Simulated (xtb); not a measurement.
# C2H2ClF2Si− (SMILES F/C=C\[Si-](F)Cl): GFN2-xTB

Wanted: a geometry optimisation of C2H2ClF2Si−. 

The calculation is run with xtb 6.7.1.

3 further runs of the same task are left out: 3 set aside as unsound or not needed.

### 1 The structure to begin with

The species is C2H2ClF2Si− (8 atoms), meant as a singlet with charge -1. SMILES: `F/C=C\[Si-](F)Cl`. The shape is that of a GFN2-xTB optimisation. This is one conformer, not always the lowest. The run starts from this shape.

Bond lengths: F1–C2 1.373 Å, C2–C3 1.317 Å, C3–Si4 1.909 Å, Si4–F5 1.678 Å, Si4–Cl6 2.298 Å, C2–H7 1.088 Å, C3–H8 1.085 Å. Angles: F1–C2–C3 122.8°, C2–C3–Si4 124.8°, C3–Si4–F5 97.6°, C3–Si4–Cl6 94.7°, F5–Si4–Cl6 95.7°, F1–C2–H7 109.1°, C3–C2–H7 128.1°, C2–C3–H8 114.8°, Si4–C3–H8 119.0°.

### 2 A structure relaxation at GFN2-xTB

mol.xyz

```xyz
8

F     -0.38969000    -2.05428000    -0.80355000
C      0.46798000    -1.35300000     0.00792000
C      0.29708000    -0.07978000     0.29616000
Si    -1.27683000     0.92537000    -0.09740000
F     -0.85660000     1.39834000    -1.65125000
Cl    -0.53955000     2.84215000     0.93276000
H      1.26925000    -2.01299000     0.33309000
H      1.02836000     0.33420000     0.98227000
```

Command:

```console
$ xtb mol.xyz -o vtight --gfn2 --chrg -1 | tee mol.out
```

The program printed:

```text
* xtb version 6.7.1
[...]
          :  # basis functions                  38          :
[...]
          :  # electrons                        36          :
[...]
          :  Hamiltonian                  GFN2-xTB          :
[...]
          :  net charge                         -1          :
          :  unpaired electrons                  0          :
[...]
   *** convergence criteria satisfied after 15 iterations ***
[...]
   *** GEOMETRY OPTIMIZATION CONVERGED AFTER 4 ITERATIONS ***
[...]
   *** convergence criteria satisfied after 3 iterations ***
[...]
         ::                     SUMMARY                     ::
         :::::::::::::::::::::::::::::::::::::::::::::::::::::
         :: total energy             -21.290348567949 Eh    ::
         :: gradient norm              0.000117340810 Eh/a0 ::
         :: HOMO-LUMO gap              2.267064565228 eV    ::
         ::.................................................::
         :: SCC energy               -21.404471750975 Eh    ::
         :: -> isotropic ES            0.147604205621 Eh    ::
         :: -> anisotropic ES         -0.010558463226 Eh    ::
         :: -> anisotropic XC         -0.009322289640 Eh    ::
         :: -> dispersion             -0.006257601920 Eh    ::
         :: repulsion energy           0.114123183026 Eh    ::
         :: add. restraining           0.000000000000 Eh    ::
         :: total charge              -1.000000000000 e     ::
         :::::::::::::::::::::::::::::::::::::::::::::::::::::
[...]
        18        2.0000           -0.1510225              -4.1095 (HOMO)
        19                         -0.0677094              -1.8425 (LUMO)
[...]
     #   Z          covCN         q      C6AA      α(0)
     1   9 F        0.784    -0.285    12.155     4.118
     2   6 C        2.702     0.086    26.063     8.356
     3   6 C        2.781    -0.146    31.735     9.227
     4  14 Si       2.353     0.391   181.712    29.248
     5   9 F        0.703    -0.355    12.984     4.255
     6  17 Cl       0.763    -0.667   121.808    16.882
     7   1 H        0.925    -0.023     3.480     2.917
     8   1 H        0.925    -0.001     3.073     2.741
[...]
     #   Z sym  total        # sym  WBO       # sym  WBO       # sym  WBO
 ---------------------------------------------------------------------------
     1   9 F    1.022 --     2 C    0.913
     2   6 C    3.840 --     3 C    1.922     7 H    0.958     1 F    0.913
     3   6 C    3.888 --     2 C    1.922     8 H    0.975     4 Si   0.859
     4  14 Si   2.463 --     5 F    1.006     3 C    0.859     6 Cl   0.551
     5   9 F    1.067 --     4 Si   1.006
     6  17 Cl   0.597 --     4 Si   0.551
     7   1 H    0.999 --     2 C    0.958
     8   1 H    1.000 --     3 C    0.975
 ---------------------------------------------------------------------------
[...]
molecular dipole:
                 x           y           z       tot (Debye)
 q only:        0.459      -2.844       0.200
   full:        1.723      -2.707       0.248       8.179
molecular quadrupole (traceless):
[...]
          | TOTAL ENERGY              -21.290348567949 Eh   |
          | GRADIENT NORM               0.000117340810 Eh/α |
          | HOMO-LUMO GAP               2.267064565228 eV   |
           -------------------------------------------------
[...]
```

Standard error:

```text
normal termination of xtb
```

Wall time 0.18 s (1 thread of Intel Xeon at 2.50GHz (Skylake/Cascade Lake), shared host).

Steps, from the record of the run:

```
step  energy from the first frame kept (eV)
   0                                 0.0000
   1                                 0.0000
   2                                 0.0000
   3                                 0.0000
```

After the run. Bond lengths: F1–C2 1.373 Å, C2–C3 1.317 Å, C3–Si4 1.908 Å, Si4–F5 1.678 Å, Si4–Cl6 2.298 Å, C2–H7 1.088 Å, C3–H8 1.085 Å. Angles: F1–C2–C3 122.8°, C2–C3–Si4 124.9°, C3–Si4–F5 97.7°, C3–Si4–Cl6 94.7°, F5–Si4–Cl6 95.8°, F1–C2–H7 109.1°, C3–C2–H7 128.0°, C2–C3–H8 114.8°, Si4–C3–H8 119.0°.

### 3 Summary of results

At GFN2-xTB:

| quantity | value |
| --- | --- |
| total energy at the end | -21.29035 Eh |
| HOMO energy | -4.11 eV |
| LUMO energy | -1.84 eV |
| HOMO–LUMO gap | 2.27 eV |
| dispersion energy | -16.43 kJ/mol |
| mean polarisability (D4 model) | 77.7 bohr³ |

What this shows: At the final geometry: Bond lengths: F1–C2 1.373 Å, C2–C3 1.317 Å, C3–Si4 1.908 Å, Si4–F5 1.678 Å, Si4–Cl6 2.298 Å, C2–H7 1.088 Å, C3–H8 1.085 Å. Angles: F1–C2–C3 122.8°, C2–C3–Si4 124.9°, C3–Si4–F5 97.7°, C3–Si4–Cl6 94.7°, F5–Si4–Cl6 95.8°, F1–C2–H7 109.1°, C3–C2–H7 128.0°, C2–C3–H8 114.8°, Si4–C3–H8 119.0°. The optimisation took 4 steps and changed the energy by -0.000 eV. Mulliken charges run from -0.67 on Cl6 to +0.39 on Si4.
